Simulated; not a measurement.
# Mg2CdSe3: a trial structure relaxed, part 3 of 3

Where does this trial cell of Mg2CdSe3 go when cell and atoms are let free?

DFT PBE, scalar-relativistic, plane waves, PAW. Earlier steps stand in the parts before.

### 4 Relaxation on the finer mesh

The end of the coarse run is made exact in the group found at a tolerance of 0.06 Å and reduced to its primitive cell.

Contents of input.yaml:

```yaml
crystal:
  lattice:
    - [-1.9789805619, 1.9789805619, 8.4006810334]
    - [1.9789805619, -1.9789805619, 8.4006810334]
    - [1.9789805619, 1.9789805619, -8.4006810334]
  atoms:
    - { symbol: Mg, position: [0.6665631663, 0.6665631663, 0.0] }
    - { symbol: Mg, position: [0.3334368337, 0.3334368337, 0.0] }
    - { symbol: Cd, position: [0.0, 0.0, 0.0] }
    - { symbol: Se, position: [0.8304748855, 0.8304748855, 0.0] }
    - { symbol: Se, position: [0.5, 0.5, 0.0] }
    - { symbol: Se, position: [0.1695251145, 0.1695251145, 0.0] }
basis:
  ecutwfc: 420
kpoints:
  mp_grid: { grid: [10, 10, 10] }
hamiltonian:
  xc: pbe
scf:
  occupations: { method: gaussian, width: 0.02 }
output:
  forces: true
  stress: true
  eigenvalues: true
relax:
  adjacent_minimum: "off"
  f_tol: 0.01
  max_steps: 80
  cell: { stress_tol: 0.05 }
```

Command:

```sh
$ dft run input.yaml --threads 1 --pin off --max-ram 2560MiB --backend cpu --events-out ev --progress --plain --runs-dir out
```

The log of the run:

```text
Warning: RAYON_NUM_THREADS=1 ignored (pool sized by the plan → 1); use --threads N
basis.fft_grid_basis auto: the FFT boxes are laid along the combinations [[1, 0, 1], [0, 1, 1], [0, 0, 1]] of the cell's own vectors, 3.958, 3.958 and 8.855 Å long. The dense box has 27×27×60 points. Along the cell's own vectors, as sized, it would have 60×60×60, 4.94 times as many. Of the 16 symmetry operations that the crystal satisfies within crystal.symmetry.tolerance (time reversal apart; of a slab, those that keep its plane) the dense box along the cell's own vectors carries 16, and the one as laid loses 12 of those. basis.fft_grid_basis: typed keeps the cell's own vectors: state it where this run's energies or levels are differenced outside the engine with another run's, or held beside a run that keeps those vectors.
Engine: dft, x86_64-unknown-linux-gnu
Pseudopotentials: kind: paw
Pseudopotential: Mg, paw, valence charge 10, recommended cutoff 420 eV (normal), Mg.paw
Pseudopotential: Cd, paw, valence charge 20, recommended cutoff 420 eV (normal), Cd.paw
Pseudopotential: Se, paw, valence charge 16, recommended cutoff 420 eV (normal), Se.paw
Functional definition: PBE
  parameter kappa = 0.804
  parameter beta = 0.06672455060314922
  exchange = pbe_x(kappa = kappa, mu = beta*pi^2/3)
  correlation = pbe_c(beta = beta)
Crystal: 6 atoms, lattice volume = 131.601 Å³
Basis set: ecut = 420 eV, 2601 PW (Γ), FFT grids on a1+a3, a2+a3, a3, exchange–correlation on 54×54×120 points (8 copies of the dense FFT grid, shifted against one another)
Bands: 53, of which v1, the nominal top of the filled ones, is band 44 counted from 1 (43 counted from 0)
Symmetry: 16 space group operations
Space group: I4/mmm (ITA 139), of the structure as read, at distance tolerance 5.1e-5 Å
k-points: 102 of 1000
Non-local potential: Mg, projectors of the file, l = 0: 3, l = 1: 2, l = 2: 1
Non-local potential: Cd, projectors of the file, l = 0: 3, l = 1: 2, l = 2: 2, l = 3: 1
Non-local potential: Se, projectors of the file, l = 0: 2, l = 1: 2, l = 2: 3, l = 3: 1
PAW form: soft (Blöchl's): semilocal exchange-correlation on the pseudo side does not see the compensation charge
PAW one-centre angular grid: Mg, 110 points (default); XC on 64 Gauss nodes
PAW one-centre angular grid: Cd, 590 points (default); XC on 64 Gauss nodes
PAW one-centre angular grid: Se, 590 points (default); XC on 64 Gauss nodes
Initial density: superposition of atomic densities (neutral atoms: chi_scale 0, normalization atom), corrected by the library's trained network
Initial wavefunctions: pseudopotential atomic-orbital guess
Functional: x = pbe(κ = 0.804, μ = 0.2195149727645171), c = pbe(β = 0.06672455060314922)
SCF iter   1: F=—  HF=-28515.134079 eV  |F-HF|=—  |Δ(HF+E_count)|=         —  Δρ=9.15e-4  dr2=3.52e-3  ethr=1.77e-3  ⟨swp⟩=6.6  Hψ=19276  notcnv=0  defer=3
preconditioner: auto → Resta (q_TF=auto, 2.551 Å⁻¹)  ε∞=4.0  [insulator: Δε(μ)=0.587 eV  Ē_g=10.970 eV  σ=0.020 eV  W_gap=1.00  n_scr=42 (ndim 8)  ℏωp=18.9 eV  f_vac=0.007  D(μ)=0.00/eV (n_scr^D=0)  ε∞_Penn≈4.0]
SCF iter   2: F=—  HF=-28515.134518 eV  |F-HF|=—  |Δ(HF+E_count)|=   4.40e-4  Δρ=5.65e-4  dr2=1.06e-3  ethr=4.00e-6  ⟨swp⟩=2.0  Hψ=8363  notcnv=0  defer=293
SCF iter   3: F=—  HF=-28515.134349 eV  |F-HF|=—  |Δ(HF+E_count)|=   1.69e-4  Δρ=1.48e-4  dr2=5.41e-5  ethr=1.21e-6  ⟨swp⟩=2.0  Hψ=7230  notcnv=0  defer=293
SCF iter   4: F=—  HF=-28515.134324 eV  |F-HF|=—  |Δ(HF+E_count)|=   2.51e-5  Δρ=5.68e-5  dr2=4.11e-6  ethr=6.15e-8  ⟨swp⟩=2.0  Hψ=8928  notcnv=0  defer=293
SCF iter   5: F=—  HF=-28515.134325 eV  |F-HF|=—  |Δ(HF+E_count)|=   1.09e-6  Δρ=1.62e-5  dr2=3.49e-7  ethr=4.67e-9  ⟨swp⟩=2.0  Hψ=9234  notcnv=0  defer=293
SCF iter   6: F=-28515.134325 eV  HF=-28515.134325 eV  |F-HF|=1.09e-8  |Δ(HF+E_count)|=   3.00e-8  Δρ=5.67e-6  dr2=5.03e-8  ethr=1.14e-10  ⟨swp⟩=8.9  Hψ=23868  notcnv=0
SCF 1 converged in 6 iterations: F = -28515.134325 eV  dr2 = 5.03e-8
relax step   1: F+E_penalty+E_count = -28515.13432512 eV  Δ(F+E_penalty+E_count) = +0.000e0 eV  max|allowed force component| = 2.027e-2 eV/Å  Δτ_max = 0.0000 Å  P = -0.046 GPa  Ω = 131.601 Å³  (6 SCF iters, dr2 threshold 1.00e-7 eV, accepted)
Crystal: 6 atoms, lattice volume = 131.452 Å³
Basis set: ecut = 420 eV, 2569 PW (Γ), FFT grids on a1+a3, a2+a3, a3, exchange–correlation on 54×54×120 points (8 copies of the dense FFT grid, shifted against one another)
Initial density: handed on by an earlier stage of this run
Initial wavefunctions: those handed on with the density
iter 1 solved again at ethr=3.34e-7 eV; its pass at ethr=3.10e-3 eV (dr2=2.94e-4 eV) is discarded
SCF iter   1: F=—  HF=-28515.134603 eV  |F-HF|=—  |Δ(HF+E_count)|=         —  Δρ=4.17e-4  dr2=3.02e-4  ethr=3.34e-7  ⟨swp⟩=2.1  Hψ=19174  notcnv=0
preconditioner: auto → Resta (q_TF=auto, 2.552 Å⁻¹)  ε∞=4.0  [insulator: Δε(μ)=0.597 eV  Ē_g=10.995 eV  σ=0.020 eV  W_gap=1.00  n_scr=42 (ndim 8)  ℏωp=18.9 eV  f_vac=0.005  D(μ)=0.00/eV (n_scr^D=0)  ε∞_Penn≈4.0]
SCF iter   2: F=—  HF=-28515.134558 eV  |F-HF|=—  |Δ(HF+E_count)|=   4.44e-5  Δρ=2.14e-4  dr2=4.79e-5  ethr=3.34e-7  ⟨swp⟩=1.8  Hψ=5712  notcnv=0
SCF iter   3: F=—  HF=-28515.134524 eV  |F-HF|=—  |Δ(HF+E_count)|=   3.45e-5  Δρ=4.03e-5  dr2=1.48e-6  ethr=5.44e-8  ⟨swp⟩=2.0  Hψ=7722  notcnv=0
SCF iter   4: F=—  HF=-28515.134508 eV  |F-HF|=—  |Δ(HF+E_count)|=   1.58e-5  Δρ=8.95e-6  dr2=1.18e-7  ethr=1.68e-9  ⟨swp⟩=2.0  Hψ=9283  notcnv=0
SCF iter   5: F=-28515.134508 eV  HF=-28515.134508 eV  |F-HF|=7.36e-9  |Δ(HF+E_count)|=   3.42e-8  Δρ=4.16e-6  dr2=1.74e-8  ethr=2.92e-11  ⟨swp⟩=5.5  Hψ=21383  notcnv=0
SCF 2 converged in 5 iterations: F = -28515.134508 eV  dr2 = 1.74e-8
relax step   2: F+E_penalty+E_count = -28515.13450811 eV  Δ(F+E_penalty+E_count) = -1.830e-4 eV  max|allowed force component| = 2.125e-3 eV/Å  Δτ_max = 0.0055 Å  P = +0.027 GPa  Ω = 131.452 Å³  energy of the carried Pulay correction = +1.739e-5 eV  (5 SCF iters, dr2 threshold 2.57e-8 eV, accepted)
Initial wavefunctions: pseudopotential atomic-orbital guess (no wavefunctions were taken with the density)
iter 1 solved again at ethr=9.99e-8 eV; its pass at ethr=3.10e-3 eV (dr2=8.79e-5 eV) is discarded
SCF iter   1: F=—  HF=-28515.134512 eV  |F-HF|=—  |Δ(HF+E_count)|=         —  Δρ=5.34e-6  dr2=3.33e-8  ethr=9.99e-8  ⟨swp⟩=3.0  Hψ=32575  notcnv=0
preconditioner: auto → Resta (q_TF=auto, 2.552 Å⁻¹)  ε∞=3.9  [insulator: Δε(μ)=0.604 eV  Ē_g=10.996 eV  σ=0.020 eV  W_gap=1.00  n_scr=42 (ndim 8)  ℏωp=18.9 eV  f_vac=0.005  D(μ)=0.00/eV (n_scr^D=0)  ε∞_Penn≈3.9]
SCF iter   2: F=—  HF=-28515.134486 eV  |F-HF|=—  |Δ(HF+E_count)|=   2.64e-5  Δρ=3.13e-6  dr2=1.13e-8  ethr=3.78e-11  ⟨swp⟩=3.0  Hψ=11865  notcnv=0
SCF iter   3: F=—  HF=-28515.134486 eV  |F-HF|=—  |Δ(HF+E_count)|=   3.43e-9  Δρ=1.79e-6  dr2=3.70e-9  ethr=1.29e-11  ⟨swp⟩=1.8  Hψ=5629  notcnv=0
SCF iter   4: F=—  HF=-28515.134486 eV  |F-HF|=—  |Δ(HF+E_count)|=   2.78e-9  Δρ=3.50e-7  dr2=2.37e-10  ethr=4.20e-12  ⟨swp⟩=2.0  Hψ=9252  notcnv=0
SCF iter   5: F=—  HF=-28515.134486 eV  |F-HF|=—  |Δ(HF+E_count)|=  1.82e-11  Δρ=2.26e-7  dr2=8.42e-11  ethr=1.00e-12  ⟨swp⟩=4.2  Hψ=19072  notcnv=0
SCF iter   6: F=-28515.134486 eV  HF=-28515.134486 eV  |F-HF|=7.28e-12  |Δ(HF+E_count)|=  2.55e-11  Δρ=9.58e-8  dr2=9.09e-12  ethr=1.00e-12  ⟨swp⟩=4.0  Hψ=18548  notcnv=0
SCF 3 converged in 6 iterations: F = -28515.134486 eV  dr2 = 9.09e-12
relax step   3: F+E_penalty+E_count = -28515.13448611 eV  Δ(F+E_penalty+E_count) = +2.200e-5 eV  max|allowed force component| = 2.165e-3 eV/Å  Δτ_max = 0.0000 Å  P = +0.027 GPa  Ω = 131.452 Å³  stress off target by 4.74e-2 GPa  SCF on the basis re-selected at this cell (its energy is not comparable with the rows above)  (6 SCF iters)
basis re-selected at this cell: Δ(F+E_penalty+E_count) = +2.200e-5 eV, ΔP = +0.000 GPa vs the last step (what re-selecting the basis moved, of the pressure what is left beyond the Pulay correction that the steps carried, after the strain that the cell walked since its last selection, with what the two solves' SCF thresholds leave and, on support functions, any second-order correction that the steps lacked; it is no measure of the basis error at this ecutwfc). This SCF's stress stands 4.74e-2 GPa from its target on what of the cell is left free (relax.cell.stress_tol is 5.00e-2 GPa) and its largest allowed force component is 2.16e-3 eV/Å (relax.f_tol is 1.00e-2 eV/Å): within both
SCF converged after 6 iterations
Free energy (F): -28515.134486 eV
Harris-Foulkes:  -28515.134486 eV  (|F-HF|=7.28e-12)
Internal energy: -28515.134486 eV  (E = F + TS)
E sigma→0 (E₀):  -28515.134486 eV
Fermi energy:    8.777046 eV
--- Per-component energies (eV) ---
  E_band       = -2238.689647
  E_kinetic    = 1015.475750
  E_local      = -13649.201617  (includes V_loc(G=0)·N_el)
  E_nonlocal   = -1564.286448
  E_hartree    = 6247.190281
  E_xc         = -549.486219
  E_vxc        = -593.936436  (∫ρ·V_xc dr)
  E_paw        = -10402.924549  (= ΣΔE_a)
  E_vpaw       = 58.880506  (= ΣTr[D̂ρ^β])
  E_aug_tail   = -0.001798  (compensation charges beyond the density's cutoff)
  E_ewald      = -9611.899886
  E_smearing   = -0.000000  (= −TS)
  E_closure    = -0.000000  (closes the sum)
  Σ components = -28515.134486   (vs F -28515.134486, Δ=0.00e0)
--- Forces (eV/Å), atoms counted from 1 ---
  atom   1  Mg     0.00000000     0.00000000     0.00185699
  atom   2  Mg    -0.00000000     0.00000000    -0.00185699
  atom   3  Cd    -0.00000000     0.00000000     0.00000000
  atom   4  Se     0.00000000    -0.00000000    -0.00216452
  atom   5  Se     0.00000000     0.00000000     0.00000000
  atom   6  Se    -0.00000000     0.00000000     0.00216452
  max |Σ_I F_I| component: 3.25e-19 eV/Å
--- Stress (GPa, compression-positive) ---
        0.017518      -0.000000       0.000000
       -0.000000       0.017518       0.000000
        0.000000      -0.000000       0.047381
  P = ⅓ Tr σ = 0.0275 GPa (0.275 kbar)
--- Band table (eV; the first three rows and the last of 102) ---
  k-point 0: bands = ["-93.4710", "-67.2682", "-67.2681", "-54.5450", "-54.5450", "-54.5425", "-38.2300", "-38.2260", "-38.1916", "-38.1916", "-38.1851", "-37.9810", "-37.9809", "-37.9712", "-37.9712", "-37.9709", "-37.9709", "-37.9615", "-37.9613", "-37.9567", "-37.9566", "-34.0218", "-34.0216", "-34.0216", "-34.0211", "-34.0211", "-34.0207", "-4.5220", "-3.8420", "-3.4759", "0.4347", "0.5322", "0.6168", "0.6234", "0.6234", "4.7738", "5.0542", "6.7179", "6.7179", "6.8968", "6.8968", "8.0719", "8.0937", "8.0937", "9.3444", "10.5694", "10.9231", "12.8160", "13.6996", "16.1008", "16.1008", "16.3541", "16.3955"]
  k-point 1: bands = ["-93.4710", "-67.2682", "-67.2681", "-54.5450", "-54.5450", "-54.5425", "-38.2300", "-38.2260", "-38.1916", "-38.1916", "-38.1851", "-37.9810", "-37.9809", "-37.9712", "-37.9712", "-37.9709", "-37.9709", "-37.9615", "-37.9614", "-37.9566", "-37.9565", "-34.0218", "-34.0217", "-34.0216", "-34.0212", "-34.0211", "-34.0207", "-4.4173", "-3.7790", "-3.4359", "0.4533", "0.4665", "0.6049", "0.6148", "0.6160", "4.7127", "4.7191", "6.4634", "6.5761", "6.8900", "6.9621", "7.2254", "7.8981", "7.9011", "10.3482", "11.3633", "11.4978", "13.4340", "14.1748", "15.3864", "15.4570", "15.6889", "16.2939"]
  k-point 2: bands = ["-93.4710", "-67.2682", "-67.2681", "-54.5451", "-54.5451", "-54.5425", "-38.2300", "-38.2258", "-38.1916", "-38.1916", "-38.1850", "-37.9809", "-37.9809", "-37.9712", "-37.9711", "-37.9710", "-37.9709", "-37.9616", "-37.9615", "-37.9565", "-37.9564", "-34.0220", "-34.0219", "-34.0218", "-34.0214", "-34.0212", "-34.0207", "-4.1432", "-3.6345", "-3.3386", "0.3417", "0.5107", "0.5673", "0.5963", "0.6462", "4.3298", "4.6086", "5.8675", "5.9164", "6.0897", "7.0165", "7.3515", "7.4484", "7.4746", "11.8469", "12.4356", "12.6861", "13.9425", "13.9778", "14.3244", "14.6442", "14.9286", "15.2829"]
  k-point 101: bands = ["-93.4710", "-67.2682", "-67.2681", "-54.5450", "-54.5450", "-54.5425", "-38.2300", "-38.2260", "-38.1916", "-38.1916", "-38.1851", "-37.9810", "-37.9809", "-37.9712", "-37.9712", "-37.9709", "-37.9709", "-37.9615", "-37.9613", "-37.9567", "-37.9566", "-34.0218", "-34.0216", "-34.0216", "-34.0211", "-34.0211", "-34.0207", "-4.3511", "-4.1474", "-3.3608", "0.4347", "0.5322", "0.6237", "0.6237", "0.7229", "4.2302", "6.3654", "6.4389", "6.4640", "6.4640", "7.4363", "7.4363", "7.7843", "7.7843", "9.1406", "11.9380", "12.1464", "12.6725", "14.2694", "14.8448", "14.8740", "15.4005", "16.5499"]
--- Relaxed structure (2 steps of the walk, 2 accepted, 1 SCFs on fresh bases) ---
  F+E_penalty+E_count = -28515.13448611 eV   max|allowed force component| = 2.165e-3 eV/Å   (the final SCF, on the basis selected at the relaxed cell)
  cell:  # Å, volume = 131.4516 Å³
    - [-1.9776514537253418, 1.9776514537253418, 8.402461041175334]
    - [1.9776514537253418, -1.9776514537253418, 8.402461041175334]
    - [1.9776514537253418, 1.9776514537253418, -8.402461041175334]
  atoms:
    - { symbol: Mg, position: [0.6668925823771554, 0.6668925823771554, -3.6980764851670335e-34] }
    - { symbol: Mg, position: [0.3331074176228445, 0.3331074176228445, -4.1799616820125744e-34] }
    - { symbol: Cd, position: [1.9899601797476842e-35, -4.789443880949189e-35, -2.36962347542115e-35] }
    - { symbol: Se, position: [0.8304313785618362, 0.8304313785618362, 3.249279530564292e-34] }
    - { symbol: Se, position: [0.5, 0.5, 1.1170224495280517e-34] }
    - { symbol: Se, position: [0.16956862143816362, 0.16956862143816362, 3.371736743843694e-34] }
```

It took 2 min on 1 thread of Intel Xeon Platinum 8259CL at 2.50GHz (Skylake/Cascade Lake), shared host; peak memory 0.79 GiB.

The steps of the relaxation:

| step | energy from step 1 (eV/cell) | largest force component (eV/Å) | pressure (GPa) | volume (Å³) |
| --- | --- | --- | --- | --- |
| 1 | 0.0000 | 0.0203 | -0.05 | 131.60 |
| 2 | -0.0002 | 0.0021 | 0.03 | 131.45 |
| 3 | -0.0002 | 0.0022 | 0.03 | 131.45 |

Step 1 is the start. Step 3 repeats the geometry before it on a plane-wave basis chosen anew for that cell, so its energy need not be comparable with the rows above.

Lengths and angles in the start's conventional setting:

|  | before | after | change |
| --- | --- | --- | --- |
| a (Å) | 3.958 | 3.955 | -0.1 % |
| b (Å) | 3.958 | 3.955 | -0.1 % |
| c (Å) | 16.801 | 16.805 | 0.0 % |
| volume (Å³/atom) | 21.93 | 21.91 | -0.1 % |
| shortest distance (Å) | 2.754 | 2.748 | -0.2 % |
| space group (0.01 Å) | I4/mmm | I4/mmm | same |

The run keeps the 16 symmetry operations of the start, so it could not have lowered the symmetry.

### 5 Outcome

What follows sums up all 3 parts. Changes of volume or cell count from the first structure of part 1.

| quantity | value |
| --- | --- |
| symmetry at the end (tolerance 0.02 Å) | space group I4/mmm (No. 139) |
| conventional cell | a = 3.955 Å, b = 3.955 Å, c = 16.805 Å, α = 90.00°, β = 90.00°, γ = 90.00° |
| volume | 21.91 Å³/atom |
| energy over the elements | -0.97 eV/atom |
| gap on the mesh | 0.60 eV |

The space group I4/mmm (No. 139) is kept, and the volume per atom shrinks by 7.9 % from the first guess. It lies below the elements, which doesn't yet make it stable: competing phases were not computed in this session. No finished test with a distortion of lower symmetry is shown, so the end may be a saddle point.
